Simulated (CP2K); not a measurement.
**BSiAsH6O (SMILES B[AsH]O[SiH3]) at GFN1-xTB**

Aim: the vertical electron affinity of BSiAsH6O at GFN1-xTB, from 2 runs. 

The calculation is run with CP2K 2026.2.

3 further runs of the same task are left out: 3 that didn't finish.

**1. The molecule**

The species is BSiAsH6O (10 atoms), meant as a singlet with charge 0. SMILES: `B[AsH]O[SiH3]`. Geometry: a GFN2-xTB relaxation, a rough one for these elements and not checked as a minimum. This is one conformer, not always the lowest.

Bond lengths: B1–As2 1.992 Å, As2–O3 1.830 Å, O3–Si4 1.615 Å, B1–H5 1.169 Å, B1–H6 1.168 Å, As2–H7 1.510 Å, Si4–H8 1.471 Å, Si4–H9 1.459 Å, Si4–H10 1.469 Å. Some angles: B1–As2–O3 99.0°, As2–O3–Si4 133.7°, B1–As2–H7 89.6°, O3–As2–H7 91.9°, As2–B1–H5 118.7°, As2–B1–H6 122.4°, O3–Si4–H8 111.5°, O3–Si4–H9 100.4°, O3–Si4–H10 111.2°, H5–B1–H6 118.9°.

**2. Energy and forces at GFN1-xTB**

File run.inp:

```
&FORCE_EVAL
  METHOD Quickstep
  &DFT
    &QS
      METHOD XTB
      EPS_DEFAULT 1.0E-10
      &XTB
        GFN_TYPE 1
        CHECK_ATOMIC_CHARGES F
      &END XTB
    &END QS
    &POISSON
      PERIODIC NONE
      POISSON_SOLVER ANALYTIC
    &END POISSON
    &SCF
      SCF_GUESS ATOMIC
      EPS_SCF 1.0E-06
      MAX_SCF 40
      &OT
        MINIMIZER CG
        PRECONDITIONER FULL_SINGLE_INVERSE
      &END OT
      &OUTER_SCF
        EPS_SCF 1.0E-06
        MAX_SCF 10
      &END OUTER_SCF
    &END SCF
    &PRINT
      &MOMENTS
        PERIODIC F
        REFERENCE COM
        MAX_MOMENT 1
      &END MOMENTS
      &MO_CUBES
        NLUMO 3
        NHOMO -1
        WRITE_CUBE F
      &END MO_CUBES
      &HIRSHFELD OFF
      &END HIRSHFELD
    &END PRINT
  &END DFT
  &SUBSYS
    &CELL
      ABC 13.9 14.5 12.4
      PERIODIC NONE
    &END CELL
    &COORD
      B     -1.528460     1.365100    -0.044530
      As     0.305060     1.355660    -0.824340
      O      1.022830    -0.016850     0.149420
      Si     0.922140    -1.625490     0.050890
      H     -2.191520     2.318910    -0.179730
      H     -1.979890     0.438090     0.503430
      H      0.735460     2.375560     0.202360
      H     -0.474030    -2.083410     0.127510
      H      1.696680    -2.011380     1.226050
      H      1.491730    -2.116180    -1.211070
    &END COORD
    &TOPOLOGY
      &CENTER_COORDINATES
      &END CENTER_COORDINATES
    &END TOPOLOGY
  &END SUBSYS
  &PRINT
    &FORCES ON
    &END FORCES
  &END PRINT
&END FORCE_EVAL

&GLOBAL
  PROJECT_NAME run
  RUN_TYPE ENERGY_FORCE
  PRINT_LEVEL MEDIUM
&END GLOBAL
```

On the command line:

```
$ OMP_NUM_THREADS=1 cp2k.psmp run.inp > run.out
```

Log, shortened:

```text
CP2K| version string:                                       CP2K version 2026.2
[...]
 GLOBAL| Method name                                                        CP2K
[...]
 GLOBAL| Run type                                                   ENERGY_FORCE
[...]
                             - Atoms:                                         10
[...]
                             - Spherical basis functions:                     38
[...]
 Number of electrons:                                                         24
[...]
     1 OT CG       0.80E-01    0.0     0.21226989       -13.2771948981 -1.33E+01
[...]
    27 OT CG       0.71E-01    0.0     0.00000066       -13.6046749917 -3.80E-11
  *** SCF run converged in    27 steps ***
[...]
 TB_DIPOLE| Moment [Debye]         -1.26694889       1.44891755      -0.87641776
 TB_DIPOLE| Derivative [a.u.]       0.00000000       0.00000000       0.00000000
[...]
 ENERGY| Total FORCE_EVAL ( QS ) energy [hartree]            -13.604674991685195
 FORCES| Atomic forces [hartree/bohr]
 FORCES|   Atom     x               y               z               |f|
 FORCES|      1  1.06159345E-02  3.06064214E-04 -1.84437100E-03   1.07793063E-02
 FORCES|      2  7.40509456E-04  1.97968593E-02 -1.37956525E-03   1.98586805E-02
 FORCES|      3 -2.47053981E-03 -1.60312558E-03 -3.29692420E-03   4.42077909E-03
 FORCES|      4  2.86127316E-03 -1.54795858E-02  5.21039888E-03   1.65816982E-02
 FORCES|      5 -7.75985206E-03  5.50434610E-03 -1.14321303E-03   9.58227875E-03
 FORCES|      6 -6.20195944E-03 -6.11280458E-03  4.20637028E-03   9.67079271E-03
 FORCES|      7 -3.11331590E-04 -3.05494840E-03 -3.81952668E-03   4.90085923E-03
 FORCES|      8  7.05694363E-03  1.91257057E-03  3.09149719E-04   7.31805665E-03
 FORCES|      9 -2.70137482E-03 -2.98639663E-03 -4.72306630E-03   6.20671781E-03
 FORCES|     10 -1.82960303E-03  1.71702080E-03  6.48074759E-03   6.94951055E-03
 FORCES| Sum    -1.97324795E-17  4.55364912E-18  1.21430643E-17
 FORCES| Total atomic force                                       2.36127186E-17
[...]
```

Wall time 2.5 s (1 thread of Intel Xeon Platinum 8259CL at 2.50GHz (Skylake/Cascade Lake), shared host); peak memory 0.2 GiB.

**3. The doublet anion, same level**

File mol.inp:

```
&GLOBAL
    PROJECT_NAME mol
    RUN_TYPE ENERGY_FORCE
    PRINT_LEVEL MEDIUM
&END GLOBAL

&FORCE_EVAL
    METHOD Quickstep
    &DFT
        CHARGE -1
        MULTIPLICITY 2
        UNRESTRICTED_KOHN_SHAM T
        ! Quickstep
        &QS
            METHOD XTB
            EPS_DEFAULT 1.0E-10
            &XTB
                GFN_TYPE 1
                CHECK_ATOMIC_CHARGES F
            &END XTB
        &END QS
        ! isolated system
        &POISSON
            PERIODIC NONE
            POISSON_SOLVER ANALYTIC
        &END POISSON
        &SCF
            SCF_GUESS ATOMIC
            EPS_SCF 1.0E-06
            MAX_SCF 50
            &OT
                MINIMIZER DIIS
                PRECONDITIONER FULL_SINGLE_INVERSE
            &END OT
            &OUTER_SCF
                EPS_SCF 1.0E-06
                MAX_SCF 8
            &END OUTER_SCF
        &END SCF
        ! extra output
        &PRINT
            &MOMENTS
                PERIODIC F
                REFERENCE COM
                MAX_MOMENT 1
            &END MOMENTS
            &MO_CUBES
                NLUMO 5
                NHOMO -1
                WRITE_CUBE F
            &END MO_CUBES
            &HIRSHFELD OFF
            &END HIRSHFELD
        &END PRINT
    &END DFT
    &SUBSYS
        ! vacuum box
        &CELL
            ABC 13.9 14.5 12.4
            PERIODIC NONE
        &END CELL
        &COORD
            B     -1.528460     1.365100    -0.044530
            As     0.305060     1.355660    -0.824340
            O      1.022830    -0.016850     0.149420
            Si     0.922140    -1.625490     0.050890
            H     -2.191520     2.318910    -0.179730
            H     -1.979890     0.438090     0.503430
            H      0.735460     2.375560     0.202360
            H     -0.474030    -2.083410     0.127510
            H      1.696680    -2.011380     1.226050
            H      1.491730    -2.116180    -1.211070
        &END COORD
        &TOPOLOGY
            &CENTER_COORDINATES
            &END CENTER_COORDINATES
        &END TOPOLOGY
    &END SUBSYS
    ! extra output
    &PRINT
        &FORCES ON
        &END FORCES
    &END PRINT
&END FORCE_EVAL
```

On the command line:

```
$ OMP_NUM_THREADS=1 cp2k.psmp -i mol.inp > mol.out 2>&1
```

Log, shortened:

```text
CP2K| version string:                                       CP2K version 2026.2
[...]
 GLOBAL| Method name                                                        CP2K
[...]
 GLOBAL| Run type                                                   ENERGY_FORCE
[...]
                             - Atoms:                                         10
[...]
                             - Spherical basis functions:                     38
[...]
 Number of electrons:                                                         13
[...]
     1 OT DIIS     0.80E-01    0.1     0.09135515       -13.5092918772 -1.35E+01
[...]
    33 OT DIIS     0.80E-01    0.0     0.00000090       -13.7895141311 -3.23E-10
  *** SCF run converged in    33 steps ***
[...]
 TB_DIPOLE| Moment [Debye]          3.61943540      -0.19569490      -2.85472300
 TB_DIPOLE| Derivative [a.u.]       0.00000000       0.00000000       0.00000000
[...]
 ENERGY| Total FORCE_EVAL ( QS ) energy [hartree]            -13.789514131394379
 FORCES| Atomic forces [hartree/bohr]
 FORCES|   Atom     x               y               z               |f|
 FORCES|      1  1.17381004E-02 -1.45908469E-03 -1.40969052E-03   1.19121432E-02
 FORCES|      2 -2.24687709E-02  3.26473985E-02 -1.65046685E-02   4.29313682E-02
 FORCES|      3  1.00971838E-02 -4.34145571E-02  8.06025468E-03   4.52961875E-02
 FORCES|      4  6.91765569E-04  1.27310229E-02  8.11389080E-03   1.51126671E-02
 FORCES|      5 -1.10327298E-02  9.75919121E-03 -4.13360949E-03   1.52986819E-02
 FORCES|      6 -8.96401495E-03 -1.14632962E-02  2.16477022E-03   1.47121363E-02
 FORCES|      7  1.38969011E-02  7.50830157E-03  1.72809402E-03   1.58897691E-02
 FORCES|      8  9.70172947E-03  2.52500437E-04  1.78929625E-04   9.70666405E-03
 FORCES|      9 -2.07301777E-03 -6.63272110E-03 -5.11913272E-03   8.63110142E-03
 FORCES|     10 -1.58714689E-03  7.12445473E-05  6.92116185E-03   7.10116838E-03
 FORCES| Sum     1.70219741E-16  1.60949813E-16  3.33066907E-16
 FORCES| Total atomic force                                       4.07201630E-16
[...]
```

Run time: 2.8 s. Hardware: 1 thread of Intel Xeon Platinum 8259CL at 2.50GHz (Skylake/Cascade Lake), shared host; peak memory 0.2 GiB.

**4. Outcome**

Level: GFN1-xTB.

| quantity | value |
| --- | --- |
| singlet BSiAsH6O: total energy | -13.60467 Eh |
| singlet BSiAsH6O: dipole moment (from atomic charges alone) | 2.11 D |
| singlet BSiAsH6O: HOMO energy | -11.40 eV |
| singlet BSiAsH6O: dispersion energy | -8.87 kJ/mol |
| singlet BSiAsH6O: largest force on an atom | 1.021 eV/Å |
| doublet anion: total energy | -13.78951 Eh |
| doublet anion: HOMO energy (highest over α and β) | -1.70 eV |
| doublet anion: dispersion energy | -8.87 kJ/mol |
| doublet anion: largest force on an atom | 2.329 eV/Å |
| vertical electron affinity (to the doublet anion) | 5.030 eV |

In words: At fixed nuclei the extra electron is bound by 5.03 eV (485 kJ/mol). The largest force (singlet BSiAsH6O) is 1.02 eV/Å: the shape isn't a stationary point for this species at this level. A minimal valence basis can't be trusted even for the sign of an electron affinity. No empirical shift is applied, and without it xTB methods put this difference several eV too high. The dipole (singlet BSiAsH6O) comes from point charges on the atoms alone, without atomic dipoles, so it is partial.
